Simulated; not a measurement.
# Na4BeHg2: one candidate of a structure search, part 3 of 3

Aim: relax a trial structure of Na4BeHg2 and see where it ends.

DFT PBE, scalar-relativistic, plane waves, PAW. Earlier steps stand in the parts before.

## 4. Relaxation repeated from the relaxed cell

Contents of input.yaml:

```yaml
crystal:
  lattice:
    - [3.431058067, 0.0, 0.0]
    - [-1.7155290335, 2.9713834479, 0.0]
    - [0.0, 0.0, 18.2115647727]
  atoms:
    - { symbol: Na, position: [0.0, 0.0, -0.000232604] }
    - { symbol: Na, position: [0.6666666667, 0.3333333333, 0.2843736631] }
    - { symbol: Na, position: [0.0, 0.0, 0.4646726389] }
    - { symbol: Na, position: [0.0, 0.0, 0.7152871162] }
    - { symbol: Be, position: [0.3333333333, 0.6666666667, 0.5892747723] }
    - { symbol: Hg, position: [0.3333333333, 0.6666666667, 0.1420016563] }
    - { symbol: Hg, position: [0.3333333333, 0.6666666667, 0.8587018172] }
basis:
  ecutwfc: 420
kpoints:
  mp_grid: { grid: [12, 12, 2] }
hamiltonian:
  xc: pbe
scf:
  occupations: { method: gaussian, width: 0.1 }
output:
  forces: true
  stress: true
  eigenvalues: true
  write_density: true
  write_potential: true
  elf: true
  volumetric_format: npy
relax:
  adjacent_minimum: "off"
  f_tol: 0.01
  max_steps: 80
  cell: { stress_tol: 0.05 }
```

Run with:

```bash
> dft run input.yaml --threads 1 --pin off --max-ram 2560MiB --backend cpu --events-out ev --progress --plain --runs-dir out
```

The log of the run:

```text
Warning: RAYON_NUM_THREADS=1 ignored (pool sized by the plan → 1); use --threads N
Engine: dft, x86_64-unknown-linux-gnu
Pseudopotentials: kind: paw
Pseudopotential: Na, paw, valence charge 9, recommended cutoff 420 eV (normal), Na.paw
Pseudopotential: Be, paw, valence charge 2, recommended cutoff 420 eV (normal), Be.paw
Pseudopotential: Hg, paw, valence charge 20, recommended cutoff 420 eV (normal), Hg.paw
Functional definition: PBE
  parameter kappa = 0.804
  parameter beta = 0.06672455060314922
  exchange = pbe_x(kappa = kappa, mu = beta*pi^2/3)
  correlation = pbe_c(beta = beta)
Crystal: 7 atoms, lattice volume = 185.667 Å³
Basis set: ecut = 420 eV, 3589 PW (Γ), exchange–correlation on 48×48×250 points (8 copies of the dense FFT grid, shifted against one another)
Bands: 47, of which v1, the nominal top of the filled ones, is band 39 counted from 1 (38 counted from 0)
Symmetry: 6 space group operations
Space group: P3m1 (ITA 156), of the structure as read, at distance tolerance 5.7e-5 Å
k-points: 38 of 288 (time reversal used)
Non-local potential: Na, projectors of the file, l = 0: 3, l = 1: 2, l = 2: 1
Non-local potential: Be, projectors of the file, l = 0: 2, l = 1: 2, l = 2: 1
Non-local potential: Hg, projectors of the file, l = 0: 3, l = 1: 2, l = 2: 2, l = 3: 1
PAW form: soft (Blöchl's): semilocal exchange-correlation on the pseudo side does not see the compensation charge
PAW one-centre angular grid: Na, 110 points (default); XC on 64 Gauss nodes
PAW one-centre angular grid: Be, 110 points (default); XC on 64 Gauss nodes
PAW one-centre angular grid: Hg, 590 points (default); XC on 64 Gauss nodes
Initial density: superposition of atomic densities (neutral atoms: chi_scale 0, normalization atom), corrected by the library's trained network
Initial wavefunctions: pseudopotential atomic-orbital guess
Functional: x = pbe(κ = 0.804, μ = 0.2195149727645171), c = pbe(β = 0.06672455060314922)
SCF iter   1: F=—  HF=-33663.931447 eV  |F-HF|=—  |Δ(HF+E_count)|=         —  Δρ=4.25e-3  dr2=1.49e0  ethr=1.77e-3  ⟨swp⟩=8.0  Hψ=6949  notcnv=0  defer=4
preconditioner: auto → Kerker (q_TF=auto, 2.361 Å⁻¹)  [metal: Δε(μ)=0.013 eV  Ē_g=7.956 eV  σ=0.100 eV  W_gap=0.07  n_scr=54 (ndim 8)  ℏωp=14.9 eV  f_vac=0.000  D(μ)=3.40/eV (n_scr^D=10)]
SCF iter   2: F=—  HF=-33663.899415 eV  |F-HF|=—  |Δ(HF+E_count)|=   3.20e-2  Δρ=2.61e-3  dr2=6.20e-1  ethr=1.77e-3  ⟨swp⟩=1.0  Hψ=2090  notcnv=0  defer=4
SCF iter   3: F=—  HF=-33663.878710 eV  |F-HF|=—  |Δ(HF+E_count)|=   2.07e-2  Δρ=8.81e-4  dr2=1.72e-2  ethr=7.95e-4  ⟨swp⟩=1.1  Hψ=1709  notcnv=0  defer=8
SCF iter   4: F=—  HF=-33663.877361 eV  |F-HF|=—  |Δ(HF+E_count)|=   1.35e-3  Δρ=4.48e-4  dr2=7.97e-3  ethr=2.20e-5  ⟨swp⟩=1.0  Hψ=2090  notcnv=0  defer=15
SCF iter   5: F=—  HF=-33663.876540 eV  |F-HF|=—  |Δ(HF+E_count)|=   8.21e-4  Δρ=1.46e-4  dr2=3.75e-4  ethr=1.02e-5  ⟨swp⟩=1.6  Hψ=1749  notcnv=0  defer=15
SCF iter   6: F=—  HF=-33663.876500 eV  |F-HF|=—  |Δ(HF+E_count)|=   3.99e-5  Δρ=8.72e-5  dr2=9.82e-5  ethr=4.80e-7  ⟨swp⟩=2.1  Hψ=2245  notcnv=0  defer=15
SCF iter   7: F=—  HF=-33663.876358 eV  |F-HF|=—  |Δ(HF+E_count)|=   1.41e-4  Δρ=3.77e-5  dr2=3.74e-5  ethr=1.26e-7  ⟨swp⟩=2.0  Hψ=2434  notcnv=0  defer=15
SCF iter   8: F=—  HF=-33663.876355 eV  |F-HF|=—  |Δ(HF+E_count)|=   3.30e-6  Δρ=1.69e-5  dr2=9.28e-6  ethr=4.79e-8  ⟨swp⟩=1.1  Hψ=1720  notcnv=0  defer=15
SCF iter   9: F=—  HF=-33663.876354 eV  |F-HF|=—  |Δ(HF+E_count)|=   7.69e-7  Δρ=9.43e-6  dr2=2.19e-6  ethr=1.19e-8  ⟨swp⟩=1.2  Hψ=1721  notcnv=0  defer=15
SCF iter  10: F=—  HF=-33663.876354 eV  |F-HF|=—  |Δ(HF+E_count)|=   1.67e-7  Δρ=3.50e-6  dr2=1.74e-7  ethr=2.81e-9  ⟨swp⟩=1.2  Hψ=1721  notcnv=0  defer=15
SCF iter  11: F=-33663.876354 eV  HF=-33663.876354 eV  |F-HF|=1.01e-8  |Δ(HF+E_count)|=   6.96e-9  Δρ=1.74e-6  dr2=1.24e-8  ethr=1.28e-10  ⟨swp⟩=13.4  Hψ=11052  notcnv=0
SCF 1 converged in 11 iterations: F = -33663.876354 eV  dr2 = 1.24e-8
relax step   1: F+E_penalty+E_count = -33663.87635424 eV  Δ(F+E_penalty+E_count) = +0.000e0 eV  max|allowed force component| = 5.960e-3 eV/Å  Δτ_max = 0.0000 Å  P = +0.000 GPa  Ω = 185.667 Å³  (11 SCF iters, dr2 threshold 1.00e-7 eV, accepted)
Initial density: handed on by an earlier stage of this run
Initial wavefunctions: pseudopotential atomic-orbital guess (no wavefunctions were taken with the density)
iter 1 solved again at ethr=2.94e-6 eV; its pass at ethr=3.10e-3 eV (dr2=2.30e-3 eV) is discarded
SCF iter   1: F=—  HF=-33663.876477 eV  |F-HF|=—  |Δ(HF+E_count)|=         —  Δρ=3.73e-6  dr2=2.65e-8  ethr=2.94e-6  ⟨swp⟩=2.3  Hψ=9619  notcnv=0
eigensolver tolerance schedule: the retry pair's looser diagonalisation over-reported the residual by 86650.91 of it (diagonalisation noise at an unbounded share of the residual, at the tolerance the schedule requests for it); recorded, not acted on — ethr = c·dr2/N_el stays at c = 1.0e-1
preconditioner: auto → Kerker (q_TF=auto, 2.361 Å⁻¹)  [metal: Δε(μ)=0.017 eV  Ē_g=8.089 eV  σ=0.100 eV  W_gap=0.10  n_scr=54 (ndim 8)  ℏωp=14.9 eV  f_vac=0.000  D(μ)=2.91/eV (n_scr^D=8)]
SCF iter   2: F=—  HF=-33663.876354 eV  |F-HF|=—  |Δ(HF+E_count)|=   1.22e-4  Δρ=1.90e-6  dr2=8.45e-9  ethr=3.40e-11  ⟨swp⟩=3.8  Hψ=4763  notcnv=0
SCF iter   3: F=—  HF=-33663.876354 eV  |F-HF|=—  |Δ(HF+E_count)|=  6.62e-10  Δρ=1.20e-6  dr2=5.29e-9  ethr=1.08e-11  ⟨swp⟩=1.0  Hψ=1786  notcnv=0
SCF iter   4: F=—  HF=-33663.876354 eV  |F-HF|=—  |Δ(HF+E_count)|=  5.17e-10  Δρ=3.38e-7  dr2=8.77e-10  ethr=6.78e-12  ⟨swp⟩=1.8  Hψ=1829  notcnv=0
SCF iter   5: F=—  HF=-33663.876354 eV  |F-HF|=—  |Δ(HF+E_count)|=  5.82e-11  Δρ=4.60e-7  dr2=2.23e-10  ethr=1.12e-12  ⟨swp⟩=2.0  Hψ=1921  notcnv=0
SCF iter   6: F=-33663.876354 eV  HF=-33663.876354 eV  |F-HF|=7.28e-12  |Δ(HF+E_count)|=  5.82e-11  Δρ=1.39e-7  dr2=2.67e-11  ethr=1.00e-12  ⟨swp⟩=7.2  Hψ=7990  notcnv=0
SCF 2 converged in 6 iterations: F = -33663.876354 eV  dr2 = 2.67e-11
relax step   2: F+E_penalty+E_count = -33663.87635424 eV  Δ(F+E_penalty+E_count) = -7.873e-9 eV  max|allowed force component| = 5.967e-3 eV/Å  Δτ_max = 0.0000 Å  P = +0.000 GPa  Ω = 185.667 Å³  stress off target by 5.16e-3 GPa  SCF on the basis re-selected at this cell (its energy is not comparable with the rows above)  (6 SCF iters)
basis re-selected at this cell: Δ(F+E_penalty+E_count) = -7.873e-9 eV, ΔP = +0.000 GPa vs the last step (what re-selecting the basis moved, of the pressure what is left beyond the Pulay correction that the steps carried, after the strain that the cell walked since its last selection, with what the two solves' SCF thresholds leave and, on support functions, any second-order correction that the steps lacked; it is no measure of the basis error at this ecutwfc). This SCF's stress stands 5.16e-3 GPa from its target on what of the cell is left free (relax.cell.stress_tol is 5.00e-2 GPa) and its largest allowed force component is 5.97e-3 eV/Å (relax.f_tol is 1.00e-2 eV/Å): within both
SCF converged after 6 iterations
Free energy (F): -33663.876354 eV
Harris-Foulkes:  -33663.876354 eV  (|F-HF|=7.28e-12)
Internal energy: -33663.861792 eV  (E = F + TS)
E sigma→0 (E₀):  -33663.869073 eV
Entropy (-TS):   -0.014563 eV (-2.080 meV/atom)
Fermi energy:    5.693840 eV
--- Per-component energies (eV) ---
  E_band       = -1956.172448
  E_kinetic    = 1704.541144
  E_local      = -18339.609895  (includes V_loc(G=0)·N_el)
  E_nonlocal   = 609.980439
  E_hartree    = 7928.024305
  E_xc         = -612.860168
  E_vxc        = -740.833388  (∫ρ·V_xc dr)
  E_paw        = -21001.602243  (= ΣΔE_a)
  E_vpaw       = -1046.300853  (= ΣTr[D̂ρ^β])
  E_aug_tail   = 0.001741  (compensation charges beyond the density's cutoff)
  E_ewald      = -3952.337114
  E_smearing   = -0.014563  (= −TS)
  E_closure    = -0.000000  (closes the sum)
  Σ components = -33663.876354   (vs F -33663.876354, Δ=0.00e0)
--- Forces (eV/Å), atoms counted from 1 ---
  atom   1  Na    -0.00000000     0.00000000     0.00335055
  atom   2  Na     0.00000000     0.00000000     0.00286185
  atom   3  Na     0.00000000    -0.00000000    -0.00596647
  atom   4  Na     0.00000000    -0.00000000    -0.00535557
  atom   5  Be     0.00000000     0.00000000     0.00363280
  atom   6  Hg     0.00000000    -0.00000000     0.00308605
  atom   7  Hg     0.00000000     0.00000000    -0.00160822
  max |Σ_I F_I| component: 9.83e-7 eV/Å
--- Stress (GPa, compression-positive) ---
        0.002606       0.000000       0.000000
        0.000000       0.002606      -0.000000
        0.000000      -0.000000      -0.005157
  P = ⅓ Tr σ = 0.0000 GPa (0.000 kbar)
--- Band table (eV; the first three rows and the last of 38) ---
  k-point 0: bands = ["-109.3816", "-109.3196", "-57.8534", "-57.7950", "-57.7930", "-57.7930", "-57.7289", "-57.7289", "-47.2290", "-47.1411", "-46.9048", "-46.7987", "-19.1403", "-19.1298", "-19.1298", "-19.0480", "-19.0457", "-19.0457", "-18.8149", "-18.8068", "-18.8068", "-18.7046", "-18.7046", "-18.7043", "-1.9104", "-1.8456", "-1.3452", "-1.3452", "-1.2785", "-1.2785", "-1.0941", "-1.0141", "-1.0141", "-0.9546", "-0.9546", "-0.7945", "0.7732", "2.8079", "3.0119", "4.8016", "4.8808", "7.9216", "8.4231", "11.5839", "11.7773", "11.7773", "12.2521"]
  k-point 1: bands = ["-109.3816", "-109.3196", "-57.8534", "-57.7950", "-57.7930", "-57.7930", "-57.7289", "-57.7289", "-47.2290", "-47.1411", "-46.9048", "-46.7987", "-19.1403", "-19.1298", "-19.1298", "-19.0480", "-19.0457", "-19.0457", "-18.8149", "-18.8068", "-18.8068", "-18.7046", "-18.7046", "-18.7043", "-1.9104", "-1.8456", "-1.3453", "-1.3453", "-1.2785", "-1.2785", "-1.0935", "-1.0141", "-1.0141", "-0.9546", "-0.9546", "-0.7958", "0.7794", "2.5802", "3.7109", "3.7546", "5.7542", "7.0272", "9.6583", "10.2816", "11.7773", "11.7773", "13.2836"]
  k-point 2: bands = ["-109.3816", "-109.3196", "-57.8533", "-57.7949", "-57.7937", "-57.7932", "-57.7296", "-57.7291", "-47.2287", "-47.1408", "-46.9045", "-46.7985", "-19.1396", "-19.1342", "-19.1309", "-19.0501", "-19.0473", "-19.0467", "-18.8142", "-18.8112", "-18.8078", "-18.7091", "-18.7056", "-18.7036", "-1.8291", "-1.7654", "-1.3627", "-1.3012", "-1.2959", "-1.2344", "-1.0641", "-1.0232", "-1.0218", "-0.9936", "-0.9623", "-0.7181", "0.8792", "2.9389", "3.1511", "4.9247", "5.0091", "8.0313", "8.5280", "11.2809", "11.6071", "11.7037", "12.3580"]
  k-point 37: bands = ["-109.3814", "-109.3194", "-57.8523", "-57.8007", "-57.8007", "-57.7938", "-57.7366", "-57.7365", "-47.2243", "-47.1364", "-46.9001", "-46.7940", "-19.1752", "-19.1748", "-19.1289", "-19.0919", "-19.0909", "-19.0361", "-18.8528", "-18.8520", "-18.8035", "-18.7512", "-18.7501", "-18.6922", "-1.4028", "-1.4017", "-1.3401", "-1.3381", "-1.1869", "-1.1867", "-1.1854", "-1.1345", "-1.1175", "-1.1088", "3.6008", "3.7814", "5.1233", "5.8808", "5.9546", "6.6732", "6.7699", "6.9778", "7.1078", "7.1146", "7.7522", "8.4979", "8.6313"]
--- Relaxed structure (1 steps of the walk, 1 accepted, 1 SCFs on fresh bases) ---
  F+E_penalty+E_count = -33663.87635424 eV   max|allowed force component| = 5.967e-3 eV/Å   (the final SCF, on the basis selected at the relaxed cell)
  cell:  # Å, volume = 185.6667 Å³
    - [3.4310580670106634, 0.0, 0.0]
    - [-1.7155290335053317, 2.9713834478907653, 0.0]
    - [0.0, 0.0, 18.2115647727]
  atoms:
    - { symbol: Na, position: [5.2867763092774974e-18, -1.3216940769962565e-17, -0.000232604] }
    - { symbol: Na, position: [0.6666666666666667, 0.33333333333333337, 0.2843736631] }
    - { symbol: Na, position: [5.2867763092774974e-18, -1.3216940769962565e-17, 0.4646726389] }
    - { symbol: Na, position: [5.2867763092774974e-18, -1.3216940769962565e-17, 0.7152871162] }
    - { symbol: Be, position: [0.33333333333333337, 0.6666666666666667, 0.5892747723] }
    - { symbol: Hg, position: [0.33333333333333337, 0.6666666666666667, 0.1420016563] }
    - { symbol: Hg, position: [0.33333333333333337, 0.6666666666666667, 0.8587018172] }
```

Wall time 74 s (1 thread of Intel Xeon at 2.70GHz, shared host); peak memory 0.57 GiB.

The steps of the relaxation:

| step | energy from step 1 (eV/cell) | largest force component (eV/Å) | pressure (GPa) | volume (Å³) |
| --- | --- | --- | --- | --- |
| 1 | 0.0000 | 0.0060 | 0.00 | 185.67 |
| 2 | 0.0000 | 0.0060 | 0.00 | 185.67 |

Step 1 is the start. Step 2 repeats the geometry before it on a plane-wave basis chosen anew for that cell, so its energy need not be comparable with the rows above.

|  | before | after | change |
| --- | --- | --- | --- |
| a (Å) | 3.431 | 3.431 | 0.0 % |
| b (Å) | 3.431 | 3.431 | 0.0 % |
| c (Å) | 18.212 | 18.212 | 0.0 % |
| volume (Å³/atom) | 26.52 | 26.52 | 0.0 % |
| shortest distance (Å) | 3.012 | 3.012 | 0.0 % |
| space group (0.01 Å) | P3m1 | P3m1 | same |

The run keeps the 6 symmetry operations of the start, so it could not have lowered the symmetry.

Density in a lattice plane of the grid's cell (edges 3.43 and 18.21 Å, at 0.667 of the third edge), which holds Be and Hg.

Ten even steps from ' ' (0.03 e/Å³) to '@' (16.03 e/Å³):
```
            
    ..      
  --@@--    
            
            
            
            
            
            
            
            
            
            
            
            
            
  --@@--    
    ..      
            
            
```
Columns run along the first of these edges and rows up along the second, over one cell in 6 and 20 even steps from the bottom left corner. Atoms in the plane (fractional): Be at (0.33, 0.59), Hg at (0.33, 0.14), Hg at (0.33, 0.86).

ELF in the same plane.

Values, 12 rows by 6 columns:
```
0.28 0.33 0.35 0.33 0.28 0.14
0.30 0.47 0.55 0.47 0.30 0.13
0.03 0.22 0.31 0.23 0.04 0.02
0.22 0.74 0.85 0.74 0.22 0.07
0.68 0.31 0.00 0.31 0.68 0.42
0.07 0.60 0.79 0.60 0.08 0.03
0.09 0.36 0.47 0.36 0.09 0.04
0.14 0.46 0.57 0.46 0.14 0.06
0.04 0.27 0.36 0.27 0.04 0.02
0.30 0.47 0.56 0.47 0.30 0.13
0.28 0.33 0.35 0.33 0.28 0.14
0.02 0.15 0.33 0.15 0.02 0.06
```
Columns run along the first of these edges and rows up along the second, over one cell in 6 and 12 even steps from the bottom left corner. Atoms in the plane (fractional): Be at (0.33, 0.59), Hg at (0.33, 0.14), Hg at (0.33, 0.86).

Both are smooth fields of the valence electrons: close to the nuclei they are not physical.

Outside the cores ELF peaks at 0.90 beside Be, off the lines to its neighbours, 1.1 Å from Be; 0.60 between the atoms, 2.2 Å from Na.

## 5. What came out

The summary covers parts 1 to 3. Changes of volume or cell count from the first structure of part 1.

| quantity | value |
| --- | --- |
| symmetry at the end (tolerance 0.05 Å) | space group P3m1 (No. 156) |
| conventional cell | a = 3.431 Å, b = 3.431 Å, c = 18.212 Å, α = 90.00°, β = 90.00°, γ = 120.00° |
| volume | 26.52 Å³/atom |
| energy over the elements | +0.21 eV/atom |
| gap on the mesh | none (metal) |

In words: The space group P3m1 (No. 156) is kept, and the volume per atom shrinks by 14.1 % from the first guess. With a positive formation energy it can't be a ground state. No finished test with a distortion of lower symmetry is shown, so the end may be a saddle point. Spin-orbit coupling is left out for Hg.
